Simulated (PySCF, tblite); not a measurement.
**C₃H₁₂GeN₂: geometry, infrared bands and NMR shifts**

Wanted: the infrared bands and NMR shifts of C₃H₁₂GeN₂ (`CNC[CH2][GeH2][NH2]`), by calculation.

Computed with tblite 0.8.0 and PySCF 2.14.0, with density-fitted response routines of our own, on a single molecule in the gas phase. Atoms count from 0, in the outputs and in this text.

### Step 1. The starting structure

18 atoms, charge 0, multiplicity 1; geometry from: force field or distance geometry start.

Bonds of the start (Å): C0–N1 1.43, N1–C2 1.43, C2–C3 1.52, C3–Ge4 1.94, Ge4–N5 1.84, C0–H6 1.12, C0–H7 1.09, C0–H8 1.14, N1–H9 1.05, C2–H10 1.12, C2–H11 1.12, C3–H12 1.12, C3–H13 1.09, Ge4–H14 1.55, Ge4–H15 1.57, N5–H16 1.00, N5–H17 1.02.

### Step 2. Optimising the geometry with GFN2-xTB

What the job is given:

```
{"job": {"kind": "relax", "xc": "GFN2-xTB", "basis": "xTB"}, "charge": 0, "multiplicity": 1}
C      2.000900     0.714000    -0.443200
N      1.342700     0.252500     0.742700
C      0.774400    -1.046900     0.550600
C     -0.457700    -1.079700    -0.337500
Ge    -1.942200    -0.050400     0.356600
N     -2.205200     1.569200    -0.468100
H      2.224400     1.809900    -0.409400
H      1.377300     0.487600    -1.310400
H      2.961900     0.116500    -0.557600
H      1.961700     0.305000     1.584400
H      0.561900    -1.530200     1.543700
H      1.500500    -1.733500     0.048700
H     -0.702800    -2.174200    -0.420800
H     -0.183200    -0.729600    -1.333900
H     -1.701900     0.168100     1.870900
H     -3.203400    -0.966000     0.186100
H     -2.846600     1.622300    -1.238100
H     -1.471600     2.271600    -0.376300
```

Command:

```bash
> OMP_NUM_THREADS=1 python probes_run.py task.json out
```

The driver reads the jobs from task.json and runs them one after another.

What it wrote:

```text
step      E/eV     max force
  0    -551.64883    1.666
  1    -551.82084    0.799
  2    -551.89883    0.570
  3    -551.94743    0.517
  4    -551.97948    0.475
  5    -552.00037    0.297
  6    -552.02357    0.440
  7    -552.04337    0.439
  8    -552.06056    0.446
  9    -552.07076    0.245
 10    -552.07685    0.188
 11    -552.08159    0.168
 12    -552.08584    0.216
 13    -552.08974    0.186
 14    -552.09340    0.152
 15    -552.09686    0.147
 16    -552.10036    0.159
 17    -552.10376    0.183
 18    -552.10672    0.146
 19    -552.10939    0.132
 20    -552.11236    0.133
 21    -552.11604    0.144
 22    -552.12005    0.169
 23    -552.12350    0.141
 24    -552.12621    0.123
 25    -552.12872    0.126
 26    -552.13148    0.143
 27    -552.13423    0.123
 28    -552.13636    0.105
 29    -552.13802    0.084
 30    -552.13976    0.105
 31    -552.14171    0.116
 32    -552.14358    0.107
 33    -552.14501    0.076
 34    -552.14604    0.064
 35    -552.14692    0.066
 36    -552.14777    0.065
 37    -552.14850    0.055
 38    -552.14916    0.056
 39    -552.14992    0.066
 40    -552.15090    0.100
 41    -552.15212    0.126
 42    -552.15349    0.110
 43    -552.15487    0.078
 44    -552.15625    0.113
 45    -552.15785    0.107
 46    -552.15991    0.123
 47    -552.16229    0.118
 48    -552.16467    0.106
 49    -552.16656    0.134
 50    -552.16810    0.110
 51    -552.16987    0.116
 52    -552.17256    0.141
 53    -552.17666    0.175
 54    -552.18171    0.211
 55    -552.18574    0.176
 56    -552.18819    0.104
 57    -552.18957    0.098
 58    -552.19052    0.108
 59    -552.19138    0.079
 60    -552.19219    0.070
 61    -552.19245    0.047
 62    -552.19271    0.036
 63    -552.19297    0.034
 64    -552.19316    0.039
 65    -552.19338    0.037
 66    -552.19355    0.031
 67    -552.19373    0.038
 68    -552.19396    0.041
 69    -552.19428    0.054
 70    -552.19462    0.047
 71    -552.19488    0.033
 72    -552.19508    0.031
 73    -552.19530    0.040
 74    -552.19559    0.053
 75    -552.19590    0.041
 76    -552.19619    0.043
 77    -552.19648    0.046
 78    -552.19683    0.064
 79    -552.19722    0.068
 80    -552.19751    0.037
 81    -552.19769    0.025
 82    -552.19784    0.036
 83    -552.19802    0.061
 84    -552.19825    0.066
 85    -552.19846    0.044
 86    -552.19863    0.034
 87    -552.19882    0.050
 88    -552.19909    0.057
 89    -552.19941    0.061
 90    -552.19965    0.038
 91    -552.19979    0.026
 92    -552.19989    0.033
 93    -552.20001    0.041
 94    -552.20017    0.036
 95    -552.20031    0.025
 96    -552.20043    0.027
 97    -552.20057    0.034
 98    -552.20076    0.044
 99    -552.20096    0.035
100    -552.20111    0.026
101    -552.20119    0.024
102    -552.20127    0.030
103    -552.20137    0.035
104    -552.20148    0.027
105    -552.20157    0.019
106    -552.20162    0.018
107    -552.20167    0.020
108    -552.20173    0.023
109    -552.20181    0.020
110    -552.20190    0.022
111    -552.20196    0.016
112    -552.20198    0.009
```

The steps of the relaxation: (not every step is listed)

```csv
step,energy from step 0 (eV),largest force (eV/Å)
0,0.0000,1.6664
1,-0.1720,0.7989
2,-0.2500,0.5703
3,-0.2986,0.5169
4,-0.3306,0.4746
5,-0.3515,0.2968
6,-0.3747,0.4401
7,-0.3945,0.4386
8,-0.4117,0.4463
17,-0.4549,0.1831
26,-0.4827,0.1431
35,-0.4981,0.0658
44,-0.5074,0.1133
53,-0.5278,0.1748
62,-0.5439,0.0356
71,-0.5461,0.0335
80,-0.5487,0.0366
89,-0.5506,0.0614
98,-0.5519,0.0442
107,-0.5528,0.0205
108,-0.5529,0.0232
109,-0.5530,0.0204
110,-0.5531,0.0220
111,-0.5531,0.0163
112,-0.5532,0.0094
```

Distances of close pairs at the start and the end, largest changes first:

| bond | before (Å) | after (Å) | change (Å) |
| --- | --- | --- | --- |
| C3–Ge4 | 1.935 | 2.000 | +0.065 |
| Ge4–H15 | 1.568 | 1.511 | -0.057 |
| Ge4–H14 | 1.549 | 1.497 | -0.051 |
| C0–H8 | 1.137 | 1.100 | -0.038 |
| C3–H12 | 1.125 | 1.088 | -0.037 |
| C2–H10 | 1.125 | 1.092 | -0.032 |
| C0–H6 | 1.119 | 1.089 | -0.030 |
| N1–H9 | 1.046 | 1.016 | -0.030 |

The final coordinates are the input of the step that follows.

### Step 3. Harmonic vibrations with GFN2-xTB

What the job is given:

```
{"job": {"kind": "ir", "xc": "GFN2-xTB", "basis": "xTB"}, "charge": 0, "multiplicity": 1}
C      1.659161     0.862326    -0.500273
N      1.032630     0.261509     0.662592
C      0.815427    -1.172369     0.517064
C     -0.450531    -1.391527    -0.292738
Ge    -1.809037    -0.078205     0.363901
N     -1.780352     1.605578    -0.311929
H      1.846005     1.917071    -0.303145
H      0.985389     0.783139    -1.352947
H      2.610940     0.382028    -0.770424
H      1.624413     0.431299     1.471231
H      0.663946    -1.583942     1.517420
H      1.683566    -1.682316     0.064853
H     -0.799601    -2.415033    -0.175173
H     -0.262491    -1.239875    -1.355776
H     -1.728166     0.079063     1.850800
H     -3.193968    -0.568288     0.009232
H     -1.964445     1.687571    -1.302166
H     -0.941646     2.128289    -0.104179
```

What it wrote:

```text
mode    cm-1     km/mol
  1      68.3      0.38
  2      94.7      2.46
  3     135.7      1.83
  4     151.1      5.22
  5     198.2      4.63
  6     220.3     47.05
  7     249.7      5.05
  8     371.8      7.60
  9     426.0     40.37
 10     451.5     14.92
 11     557.1     78.70
 12     580.2    165.17
 13     638.3     59.45
 14     644.8     32.77
 15     714.8    202.45
 16     768.6    149.67
 17     822.0    140.73
 18     834.9     95.14
 19     864.7    100.32
 20     907.1     16.57
 21     965.8     20.75
 22    1044.9      5.45
 23    1081.5     15.90
 24    1112.4     12.28
 25    1175.7     13.05
 26    1187.7     23.54
 27    1217.5     10.93
 28    1275.6     10.25
 29    1348.8     16.37
 30    1395.0      6.53
 31    1419.5      3.56
 32    1469.9      0.51
 33    1484.7      1.39
 34    1493.1      3.38
 35    1495.9     10.00
 36    1504.6     16.11
 37    1924.3    405.82
 38    2024.7    453.72
 39    2816.7    120.21
 40    2872.1    104.32
 41    2964.4      1.83
 42    2973.0     87.91
 43    3003.5     33.21
 44    3007.7     46.17
 45    3016.3     36.21
 46    3347.9     11.27
 47    3423.2      1.98
 48    3455.3      3.02
```

The strongest bands and the atoms that carry them (share of the mass-weighted mode):

| cm⁻¹ | km/mol | atoms |
| --- | --- | --- |
| 580 | 165.2 | C3 28 %, N5 18 %, H17 15 % |
| 715 | 202.4 | H12 14 %, N5 13 %, H14 13 %, H15 12 % |
| 769 | 149.7 | H14 22 %, H15 19 %, H12 16 %, C3 14 % |
| 822 | 140.7 | H14 47 %, H15 38 % |
| 1924 | 405.8 | H15 90 % |
| 2025 | 453.7 | H14 90 % |
| 2817 | 120.2 | H11 93 % |
| 2872 | 104.3 | H8 92 % |

### Step 4. Shielding tensors: PBE0/pcSseg-1

The job, as its differences from that of step 3:

```diff
@@ -1,2 +1,2 @@
-{"job": {"kind": "ir", "xc": "GFN2-xTB", "basis": "xTB"}, "charge": 0, "multiplicity": 1}
+{"job": {"kind": "nmr", "xc": "PBE0", "basis": "pcSseg-1"}, "charge": 0, "multiplicity": 1}
 C      1.659161     0.862326    -0.500273
```

Level: GIAO PBE0/pcSseg-1 NMR shielding, non-relativistic, gas phase.

What it wrote:

```text
coarse grid: 62864 points
cycle   1  E = -2307.1579282420  dE = -2.411e-01  |g| = 9.726e-01  |ddm| = 3.696e+00
cycle   2  E = -2307.1020340139  dE =  5.589e-02  |g| = 1.063e+00  |ddm| = 1.194e+00
cycle   3  E = -2307.2532151011  dE = -1.512e-01  |g| = 1.284e-01  |ddm| = 7.581e-01
cycle   4  E = -2307.2562297900  dE = -3.015e-03  |g| = 5.140e-02  |ddm| = 1.220e-01
cycle   5  E = -2307.2566907041  dE = -4.609e-04  |g| = 8.524e-03  |ddm| = 4.196e-02
cycle   6  E = -2307.2567075720  dE = -1.687e-05  |g| = 2.301e-03  |ddm| = 1.032e-02
cycle   7  E = -2307.2567087165  dE = -1.144e-06  |g| = 6.129e-04  |ddm| = 2.381e-03
final grid: 133112 points
cycle   8  E = -2307.2566784805  dE = -6.390e-08  |g| = 7.896e-04  |ddm| = 2.726e-03
cycle   9  E = -2307.2566783544  dE =  1.260e-07  |g| = 1.116e-03  |ddm| = 1.600e-03
cycle  10  E = -2307.2566786132  dE = -2.588e-07  |g| = 7.293e-05  |ddm| = 9.276e-04
cycle  11  E = -2307.2566786143  dE = -1.119e-09  |g| = 1.658e-05  |ddm| = 7.727e-05
cycle  12  E = -2307.2566786144  dE = -5.002e-11  |g| = 3.579e-06  |ddm| = 1.487e-05
converged SCF energy = -2307.2566786144

GIAO shielding tensors (ppm)
atom      isotropic    diamagn.    paramagn.     s11        s22        s33       span
  0 C      149.639     247.002     -97.363    117.310    148.446    183.162     65.853
  1 N      213.097     319.770    -106.673    182.790    198.841    257.661     74.871
  2 C      135.214     246.421    -111.207    109.031    134.879    161.732     52.701
  3 C      163.059     252.756     -89.698    138.192    161.632    189.352     51.159
  4 Ge    1405.959    2753.770   -1347.811   1240.928   1438.089   1538.861    297.933
  5 N      257.846     322.115     -64.268    227.358    254.994    291.187     63.829
  6 H       29.219      30.158      -0.939     24.914     26.866     35.876     10.962
  7 H       29.071      32.467      -3.397     24.580     29.701     32.930      8.350
  8 H       29.508      29.512      -0.004     24.974     26.798     36.753     11.779
  9 H       30.752      33.251      -2.499     21.772     29.115     41.368     19.596
 10 H       28.779      31.335      -2.556     24.344     27.344     34.649     10.306
 11 H       28.846      30.482      -1.637     23.745     27.699     35.093     11.348
 12 H       30.709      31.054      -0.345     25.647     28.505     37.974     12.327
 13 H       30.241      32.707      -2.467     26.894     28.896     34.931      8.037
 14 H       27.207      29.455      -2.248     21.281     22.337     38.004     16.723
 15 H       27.314      28.440      -1.125     20.075     22.568     39.300     19.225
 16 H       31.797      32.184      -0.387     24.668     27.221     43.503     18.835
 17 H       32.034      34.075      -2.041     23.986     29.199     42.919     18.933
```

It took 29 s on 1 thread of Intel Xeon Platinum 8488C, shared host; peak memory 0.78 GiB.

The references, computed at this level on geometries of the same kind, shield at (ppm): 1H TMS 31.72, 13C TMS 186.9, 15N NH3 267.7, 73Ge GeMe4 1331. Their shielding less the atom's gives the shift. The references are single molecules in the gas phase, so shifts against H2O, NH3, PH3, H3PO4 or CFCl3 are not on the usual liquid scales and can be off by tens of ppm. Atoms listed in one row are averaged.

| atoms | environment | σ (ppm) | δ (ppm) |
| --- | --- | --- | --- |
| C2 | sp3 CH2 bonded to N | 135.2 | 51.7 |
| C0 | methyl carbon bonded to N | 149.6 | 37.3 |
| C3 | sp3 CH2 bonded to Ge | 163.1 | 23.9 |
| H14, H15 | hydrogen on a germanium bonded to C, N | 27.26 | 4.46 |
| H10, H11 | hydrogen on an sp3 CH2 bonded to N | 28.81 | 2.90 |
| H6, H7, H8 | hydrogen on a methyl carbon bonded to N | 29.27 | 2.45 |
| H12, H13 | hydrogen on an sp3 CH2 bonded to Ge | 30.47 | 1.24 |
| H9 | hydrogen on an amine nitrogen | 30.75 | 0.97 |
| H16, H17 | hydrogen on a nitrogen bonded to Ge | 31.92 | -0.20 |
| N1 | amine nitrogen | 213.1 | 54.6 |
| N5 | nitrogen bonded to Ge, 2 H | 257.8 | 9.9 |
| Ge4 | germanium bonded to C, N, 2 H | 1406 | -75 |

Charges from the same density, by scheme (e):

| atoms | Mulliken | IAO | Hirshfeld | ESP fit |
| --- | --- | --- | --- | --- |
| C0 | -0.13 | -0.31 | -0.07 | -0.14 |
| N1 | -0.52 | -0.40 | -0.14 | -0.45 |
| C2 | -0.06 | -0.14 | -0.03 | 0.15 |
| C3 | -0.51 | -0.53 | -0.16 | -0.50 |
| Ge4 | 0.61 | 0.76 | 0.36 | 0.65 |
| N5 | -0.67 | -0.80 | -0.33 | -1.00 |

Mayer bond orders: C0–N1 0.98, N1–C2 1.00, C2–C3 1.02, C3–Ge4 0.86, Ge4–N5 0.97.

### Step 5. Results

```
                                                              quantity                                    value
                             strongest single infrared mode (GFN2-xTB)                    2025 cm⁻¹, 454 km/mol
                                          zero-point energy (GFN2-xTB)                            93.2 kcal/mol
                                13C shifts against TMS (PBE0/pcSseg-1)                     51.7, 37.3, 23.9 ppm
1H shifts against TMS (PBE0/pcSseg-1, means over atoms taken as alike)  4.46, 2.90, 2.45, 1.24, 0.97, -0.20 ppm
                                15N shifts against NH3 (PBE0/pcSseg-1)                            54.6, 9.9 ppm
                             73Ge shifts against GeMe4 (PBE0/pcSseg-1)                                  -75 ppm
```

Relaxing lowered the energy by 0.553 eV in 112 steps; the close pair that moved most is C3–Ge4, from 1.935 to 2.000 Å. No mode is imaginary among the 48: a minimum at this level. The strongest single mode, at 2025 cm⁻¹, moves mainly H14. GFN2-xTB is a fitted tight-binding method: band positions and strengths are rough. Its intensities can rank the bands wrongly. C2 (sp3 CH2 bonded to N) lies farthest downfield among carbon, at 51.7 ppm; pulled downfield by the heteroatom. At PBE0/pcSseg-1: The largest span, 298 ppm, is at Ge4, where the paramagnetic term is -1348 ppm. Spin-orbit coupling is left out, which matters for shieldings and couplings at and beside the heavy atoms.
